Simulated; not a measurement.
# MoSe2: the cell at several levels of theory

Cell and atoms of a MoSe2 bilayer, stacking A'B are relaxed in turn with PBE-D3(BJ), r2SCAN+rVV10 and PBE-D4. This is a trial cell built on a prototype, not taken from a measured structure, and it needn't be the compound's ground state.

The runs shown are made with an electronic-structure code. PAW datasets, plane waves, zero pressure. Note: simulated data, non-magnetic, for a generated structure that need not be the stable one.

### 1 The system as given

In-plane lattice: a = 3.676 Å, b = 3.676 Å, γ = 120.0°; thickness between the outer nuclei 10.25 Å. Around Mo lie 6 Se at 2.78 Å; around Se lie 3 Mo at 2.78 Å.

As a file:

```
Mo Se
1.0
     3.67569    0.00000    0.00000
    -1.83784    3.18324    0.00000
     0.00000    0.00000   28.00000
Mo Se
2 4
Direct
  0.33333 0.66667 0.38109
  0.33333 0.66667 0.61891
  0.66667 0.33333 0.44518
  0.66667 0.33333 0.31700
  0.00000 0.00000 0.68300
  0.00000 0.00000 0.55482
```
Two periodic directions, a and b.

### 2 Relaxing with PBE-D3(BJ)

File input.yaml:

```yaml
crystal:
  lattice:
    - [3.67568861, 0.0, 0.0]
    - [-1.837844305, 3.1832397127, 0.0]
    - [0.0, 0.0, 28.0]
  atoms:
    - { symbol: Mo, position: [0.3333333333, 0.6666666667, 0.3810917621] }
    - { symbol: Se, position: [0.6666666667, 0.3333333333, 0.4451785714] }
    - { symbol: Se, position: [0.6666666667, 0.3333333333, 0.3170049529] }
    - { symbol: Mo, position: [0.3333333333, 0.6666666667, 0.6189082379] }
    - { symbol: Se, position: [0.0, 0.0, 0.6829950471] }
    - { symbol: Se, position: [0.0, 0.0, 0.5548214286] }
  periodic: [true, true, false]
kpoints:
  mp_grid: { grid: [12, 12, 1] }
hamiltonian:
  xc: pbe
  dispersion: d3bj
scf:
  occupations: { method: fermi_dirac, width: 0.02 }
relax:
  f_tol: 0.005
  cell: {}
```

Command:

```
dft run input.yaml --threads 4 --pin off --max-ram 5529MiB --backend cpu --events-out ev --progress --plain --runs-dir out
```

What it wrote:

```text
Warning: crystal.periodic: the lattice vector that does not repeat stood 0.000° off the slab's normal, 28.000 Å along it as the deck builds it. The run solves the slab on a vector along the normal, 44.295 Å long, with every atom where it was (on the deck's vector they left 17.75 Å outside them, and the widest stretch free of ions among them is 3.07 Å). A fractional position that the run reports is one of the run's cell, which starts as this one, and not of the deck's: it goes into a deck with that cell's vectors. The slab on that cell runs as it stands in a deck that lists each atom with its symbol and moment, types crystal.periodic and leaves out crystal.checkpoint, crystal.saddle_side, crystal.structure_sha256, crystal.space_group, crystal.setting, crystal.reduce_to_primitive, crystal.supercell, crystal.defects and each atom's wyckoff. Where those keys changed the vectors of the plane, lay the indices of each lattice_plane and lattice_line anew on these rows. Along the normal they count this vector already. An outside_sphere can name other atoms there (type this run's as sites). In the order of the run's atom list the slab is: crystal.lattice: [[3.67568861, 0.0, 0.0], [-1.837844305, 3.1832397127, 0.0], [0.0, -0.0, 44.2954452752]]; position: [0.3333333333000001, 0.6666666667000001, 0.24089540747373875]; position: [0.6666666667000001, 0.33333333330000003, 0.28140590802862675]; position: [0.6666666667000001, 0.33333333330000003, 0.20038490698206268]; position: [0.3333333333000001, 0.6666666667000001, 0.3912237602203843]; position: [0.0, 0.0, 0.4317342607120604]; position: [0.0, 0.0, 0.3507132596654964];
Warning: RAYON_NUM_THREADS=4 ignored (pool sized by the plan → 4); use --threads N
crystal.periodic: the lattice vector that does not repeat stood 0.000° off the slab's normal, 28.000 Å along it as the deck builds it. The run solves the slab on a vector along the normal, 44.295 Å long, with every atom where it was (on the deck's vector they left 17.75 Å outside them, and the widest stretch free of ions among them is 3.07 Å). A fractional position that the run reports is one of the run's cell, which starts as this one, and not of the deck's: it goes into a deck with that cell's vectors. The slab on that cell runs as it stands in a deck that lists each atom with its symbol and moment, types crystal.periodic and leaves out crystal.checkpoint, crystal.saddle_side, crystal.structure_sha256, crystal.space_group, crystal.setting, crystal.reduce_to_primitive, crystal.supercell, crystal.defects and each atom's wyckoff. Where those keys changed the vectors of the plane, lay the indices of each lattice_plane and lattice_line anew on these rows. Along the normal they count this vector already. An outside_sphere can name other atoms there (type this run's as sites). In the order of the run's atom list the slab is: crystal.lattice: [[3.67568861, 0.0, 0.0], [-1.837844305, 3.1832397127, 0.0], [0.0, -0.0, 44.2954452752]]; position: [0.3333333333000001, 0.6666666667000001, 0.24089540747373875]; position: [0.6666666667000001, 0.33333333330000003, 0.28140590802862675]; position: [0.6666666667000001, 0.33333333330000003, 0.20038490698206268]; position: [0.3333333333000001, 0.6666666667000001, 0.3912237602203843]; position: [0.0, 0.0, 0.4317342607120604]; position: [0.0, 0.0, 0.3507132596654964];
Engine: dft, x86_64-unknown-linux-gnu
Pseudopotentials: kind: paw
Pseudopotential: Mo, paw, valence charge 14, recommended cutoff 420 eV (normal), Mo.paw
Pseudopotential: Se, paw, valence charge 16, recommended cutoff 420 eV (normal), Se.paw
Functional definition: PBE
  parameter kappa = 0.804
  parameter beta = 0.06672455060314922
  exchange = pbe_x(kappa = kappa, mu = beta*pi^2/3)
  correlation = pbe_c(beta = beta)
Crystal: 6 atoms, lattice volume = 518.283 Å³
Basis set: ecut = 420 eV, 10121 PW (Γ), exchange–correlation on 50×50×600 points (8 copies of the dense FFT grid, shifted against one another)
Bands: 56, of which v1, the nominal top of the filled ones, is band 46 counted from 1 (45 counted from 0)
Symmetry: 12 space group operations
Space group: P-3m1 (ITA 164), of the structure as read, at distance tolerance 8.0e-5 Å
k-points: 19 of 144
Non-local potential: Mo, projectors of the file, l = 0: 3, l = 1: 2, l = 2: 2, l = 3: 1
Non-local potential: Se, projectors of the file, l = 0: 2, l = 1: 2, l = 2: 3, l = 3: 1
PAW form: soft (Blöchl's): semilocal exchange-correlation on the pseudo side does not see the compensation charge
PAW one-centre angular grid: Mo, 590 points (default); XC on 64 Gauss nodes
PAW one-centre angular grid: Se, 590 points (default); XC on 64 Gauss nodes
Initial density: superposition of atomic densities (neutral atoms: chi_scale 0, normalization atom), corrected by the library's trained network
Initial wavefunctions: pseudopotential atomic-orbital guess
Functional: x = pbe(κ = 0.804, μ = 0.2195149727645171), c = pbe(β = 0.06672455060314922)
SCF iter   1: F=—  HF=-31791.874139 eV  |F-HF|=—  |Δ(HF+E_count)|=         —  Δρ=2.66e-3  dr2=5.63e-2  ethr=1.77e-3  ⟨swp⟩=12.8  Hψ=5475  notcnv=0  defer=3
preconditioner: auto → Resta (q_TF=auto, 2.045 Å⁻¹)  ε∞=3.0  [insulator: Δε(μ)=0.622 eV  Ē_g=6.871 eV  σ=0.020 eV  W_gap=1.00  n_scr=70 (ndim 8)  ℏωp=9.8 eV  f_vac=0.692  D(μ)=0.00/eV (n_scr^D=0)  ε∞_Penn≈3.0  vacuum switching on, ρ_ref=3.4e-3 e/Å³]
SCF iter   2: F=—  HF=-31791.887776 eV  |F-HF|=—  |Δ(HF+E_count)|=   1.36e-2  Δρ=2.74e-3  dr2=1.27e-1  ethr=6.12e-5  ⟨swp⟩=3.4  Hψ=2375  notcnv=0  defer=38
SCF iter   3: F=—  HF=-31791.877962 eV  |F-HF|=—  |Δ(HF+E_count)|=   9.81e-3  Δρ=1.04e-3  dr2=4.16e-3  ethr=6.12e-5  ⟨swp⟩=2.7  Hψ=1522  notcnv=0  defer=38
SCF iter   4: F=—  HF=-31791.880628 eV  |F-HF|=—  |Δ(HF+E_count)|=   2.67e-3  Δρ=4.23e-4  dr2=5.18e-3  ethr=4.52e-6  ⟨swp⟩=3.0  Hψ=1769  notcnv=0  defer=38
SCF iter   5: F=—  HF=-31791.880361 eV  |F-HF|=—  |Δ(HF+E_count)|=   2.66e-4  Δρ=1.14e-4  dr2=1.61e-4  ethr=4.52e-6  ⟨swp⟩=2.1  Hψ=1235  notcnv=0  defer=38
SCF iter   6: F=—  HF=-31791.880352 eV  |F-HF|=—  |Δ(HF+E_count)|=   8.75e-6  Δρ=2.56e-5  dr2=2.55e-6  ethr=1.75e-7  ⟨swp⟩=3.1  Hψ=1536  notcnv=0  defer=38
SCF iter   7: F=—  HF=-31791.880346 eV  |F-HF|=—  |Δ(HF+E_count)|=   6.55e-6  Δρ=6.81e-6  dr2=4.15e-7  ethr=2.77e-9  ⟨swp⟩=3.4  Hψ=2272  notcnv=0  defer=38
SCF iter   8: F=-31791.880346 eV  HF=-31791.880346 eV  |F-HF|=1.01e-7  |Δ(HF+E_count)|=   3.41e-7  Δρ=1.93e-6  dr2=3.34e-8  ethr=1.09e-10  ⟨swp⟩=6.7  Hψ=4318  notcnv=0
WARN: dispersion: an atom stands within reach of a switch of its C6 between two reference coordination numbers of its element: through that C6 alone, e_disp changes by 0.025 eV or more while the distances to its neighbours run over a stretch of 0.05 Å that contains this geometry (sites counted from 0 in the run's list of atoms or, in a supercell that it derives, in that cell's: here a list of 6) — site 0 (Mo): coordination number 6.318 (about 5.94 to 6.70 with every neighbour 0.05 Å farther or nearer), switch near 6.499 between the references 1.942 (weight 1.00) and 11.056 (weight 0.00), e_disp changing by some 0.15 eV; site 3 (Mo): coordination number 6.318 (about 5.94 to 6.70 with every neighbour 0.05 Å farther or nearer), switch near 6.499 between the references 1.942 (weight 1.00) and 11.056 (weight 0.00), e_disp changing by some 0.15 eV; some 0.30 eV in sum. This is how the published method behaves, and the energy and the forces stay consistent. Where you compare this geometry's total energy with another's, compare their components.e_disp too, and, where the geometries are yours to choose, keep both on one side of the switch, which a site's coordination number tells: a relaxation that ends in reach of it can search the other side under relax.adjacent_minimum: search, except where no move that the cell, the constraints and the symmetry allow carries the atom there
SCF 1 converged in 8 iterations: F = -31791.880346 eV  dr2 = 3.34e-8
relax step   1: F+E_penalty+E_count = -31791.88034634 eV  Δ(F+E_penalty+E_count) = +0.000e0 eV  max|allowed force component| = 2.588e0 eV/Å  Δτ_max = 0.0000 Å  P = -26.808 N/m  Ω = 518.283 Å³  fix = [c, alpha, beta]  reactions: c -0.000 N/m  (8 SCF iters, dr2 threshold 1.00e-7 eV, accepted)
[... from here on, the SCF cycles and remarks between the steps are left out ...]
relax step   2: F+E_penalty+E_count = -31793.59956734 eV  Δ(F+E_penalty+E_count) = -1.719e0 eV  max|allowed force component| = 3.294e-1 eV/Å  Δτ_max = 0.1950 Å  P = -19.179 N/m  Ω = 492.681 Å³  energy of the carried Pulay correction = +5.859e-4 eV  fix = [c, alpha, beta]  reactions: c -0.000 N/m  (9 SCF iters, dr2 threshold 6.00e-7 eV, accepted)
relax step   3: F+E_penalty+E_count = -31794.55736584 eV  Δ(F+E_penalty+E_count) = -9.578e-1 eV  max|allowed force component| = 3.921e-1 eV/Å  Δτ_max = 0.0247 Å  P = -8.158 N/m  Ω = 445.153 Å³  energy of the carried Pulay correction = +1.756e-3 eV  fix = [c, alpha, beta]  reactions: c -0.000 N/m  (8 SCF iters, dr2 threshold 6.00e-7 eV, accepted)
relax step   4: F+E_penalty+E_count = -31794.77892135 eV  Δ(F+E_penalty+E_count) = -2.216e-1 eV  max|allowed force component| = 2.364e-1 eV/Å  Δτ_max = 0.1908 Å  P = +2.636 N/m  Ω = 404.507 Å³  energy of the carried Pulay correction = +2.854e-3 eV  fix = [c, alpha, beta]  reactions: c +0.000 N/m  (8 SCF iters, dr2 threshold 6.00e-7 eV, accepted)
relax step   5: F+E_penalty+E_count = -31794.80328143 eV  Δ(F+E_penalty+E_count) = -2.436e-2 eV  max|allowed force component| = 4.722e-2 eV/Å  Δτ_max = 0.0911 Å  P = -0.202 N/m  Ω = 413.994 Å³  energy of the carried Pulay correction = +2.589e-3 eV  fix = [c, alpha, beta]  reactions: c -0.000 N/m  (8 SCF iters, dr2 threshold 6.00e-7 eV, accepted)
relax step   6: F+E_penalty+E_count = -31794.80540618 eV  Δ(F+E_penalty+E_count) = -2.125e-3 eV  max|allowed force component| = 4.707e-3 eV/Å  Δτ_max = 0.0440 Å  P = -0.038 N/m  Ω = 413.706 Å³  energy of the carried Pulay correction = +2.597e-3 eV  fix = [c, alpha, beta]  reactions: c -0.000 N/m  (9 SCF iters, dr2 threshold 1.39e-7 eV, accepted)
relax step   7: F+E_penalty+E_count = -31794.80544978 eV  Δ(F+E_penalty+E_count) = -4.360e-5 eV  max|allowed force component| = 6.261e-4 eV/Å  Δτ_max = 0.0078 Å  P = +0.006 N/m  Ω = 413.637 Å³  energy of the carried Pulay correction = +2.599e-3 eV  fix = [c, alpha, beta]  reactions: c +0.000 N/m  (11 SCF iters, accepted)
relax step   8: F+E_penalty+E_count = -31794.80254281 eV  Δ(F+E_penalty+E_count) = +2.907e-3 eV  max|allowed force component| = 1.025e-3 eV/Å  Δτ_max = 0.0000 Å  P = +0.004 N/m  Ω = 413.637 Å³  fix = [c, alpha, beta]  reactions: c +0.000 N/m  stress off target by 4.50e-3 N/m on what of the cell is left free  SCF on the basis re-selected at this cell (its energy is not comparable with the rows above)  (9 SCF iters)
basis re-selected at this cell: Δ(F+E_penalty+E_count) = +2.907e-3 eV, ΔP = -0.002 N/m vs the last step (what re-selecting the basis moved, of the pressure what is left beyond the Pulay correction that the steps carried, after the strain that the cell walked since its last selection, with what the two solves' SCF thresholds leave and, on support functions, any second-order correction that the steps lacked; it is no measure of the basis error at this ecutwfc). The dense FFT grid was sized anew with the basis: this SCF ran on 24×24×300 points, the steps before it on 25×25×300, so part of this shift can come from that change (see relax.cell in the input reference). This SCF's stress stands 4.50e-3 N/m from its target on what of the cell is left free (relax.cell.stress_2d_tol is 5.00e-2 N/m) and its largest allowed force component is 1.02e-3 eV/Å (relax.f_tol is 5.00e-3 eV/Å): within both
SCF converged after 9 iterations
Free energy (F): -31794.802543 eV
Harris-Foulkes:  -31794.802543 eV  (|F-HF|=3.49e-10)
Internal energy: -31794.802543 eV  (E = F + TS)
E sigma→0 (E₀):  -31794.802543 eV
Fermi energy:    -4.471600 eV
--- Per-component energies (eV) ---
  E_band       = -3223.119703
  E_kinetic    = 1359.745194
  E_local      = -585688.567895  (includes V_loc(G=0)·N_el)
  E_nonlocal   = -2095.877516
  E_hartree    = 291734.099061
  E_xc         = -785.999825
  E_vxc        = -853.727514  (∫ρ·V_xc dr)
  E_paw        = -14048.251488  (= ΣΔE_a)
  E_vpaw       = 587.112103  (= ΣTr[D̂ρ^β])
  E_aug_tail   = -0.002270  (compensation charges beyond the density's cutoff)
  E_ewald      = 277732.496885
  E_disp       = -2.444687  (pairwise vdW)
  E_smearing   = -0.000000  (= −TS)
  E_closure    = -0.000000  (closes the sum)
  Σ components = -31794.802543   (vs F -31794.802543, Δ=0.00e0)
--- Forces (eV/Å), atoms counted from 1 ---
  atom   1  Mo     0.00000000     0.00000000     0.00033006
  atom   2  Se     0.00000000    -0.00000000    -0.00014318
  atom   3  Se     0.00000000    -0.00000000    -0.00102480
  atom   4  Mo     0.00000000    -0.00000000    -0.00033006
  atom   5  Se     0.00000000     0.00000000     0.00102480
  atom   6  Se     0.00000000     0.00000000     0.00014318
  max |Σ_I F_I| component: 1.16e-17 eV/Å
--- 2D stress c σ (N/m, compression-positive) ---
        0.004499      -0.000000       0.000000
        0.000000       0.004499       0.000000
        0.000000       0.000000       0.000000
  P = ½ c Tr σ = 0.0045 N/m
--- Relaxed structure (7 steps of the walk, 7 accepted, 1 SCFs on fresh bases) ---
  F+E_penalty+E_count = -31794.80254281 eV   max|allowed force component| = 1.025e-3 eV/Å   (the final SCF, on the basis selected at the relaxed cell)
  cell:  # Å, volume = 413.6370 Å³
    - [3.283710331577439, -9.400527241126397e-34, -1.3704051163501064e-80]
    - [-1.6418551657887195, 2.8437765658154848, 6.347558062885193e-81]
    - [-1.6514648349325065e-79, -7.019770859857306e-81, 44.2954452752]
  atoms:
    - { symbol: Mo, position: [0.3333333333333334, 0.6666666666666667, 0.24348863221346498] }
    - { symbol: Se, position: [0.6666666666666667, 0.33333333333333337, 0.2812041743744897] }
    - { symbol: Se, position: [0.6666666666666667, 0.33333333333333337, 0.20568265119787885] }
    - { symbol: Mo, position: [0.3333333333333334, 0.6666666666666667, 0.38863053548065807] }
    - { symbol: Se, position: [-9.54855673554662e-18, -2.728159067299038e-18, 0.4264365164962444] }
    - { symbol: Se, position: [3.6360102781976475e-19, 1.0388600794850069e-19, 0.35091499331963344] }
```

Wall time 20 s (4 threads of AMD EPYC 9R45 (Zen 5), shared host); peak memory 1.3 GiB.

Step by step:

```
step  energy change (meV/atom)  largest force (eV/Å)  area (Å²/atom)
   1                       0.0                2.5883           1.950
   2                    -286.5                0.3294           1.854
   3                    -446.2                0.3921           1.675
   4                    -483.1                0.2364           1.522
   5                    -487.2                0.0472           1.558
   6                    -487.5                0.0047           1.557
   7                    -487.5                0.0006           1.556
   8                    -487.0                0.0010           1.556
```

The table lists every geometry solved, with passes on a fresh basis, whose energies don't compare exactly with the rows above.

|  | before | after | change |
| --- | --- | --- | --- |
| a (Å) | 3.676 | 3.284 | -10.66 % |
| area (Å²/atom) | 1.950 | 1.556 | -20.19 % |
| shortest distance (Å) | 2.779 | 2.527 | -9.08 % |
| thickness (Å) | 10.248 | 9.778 | -0.469 Å |

(Part 1 of 2 ends here.)
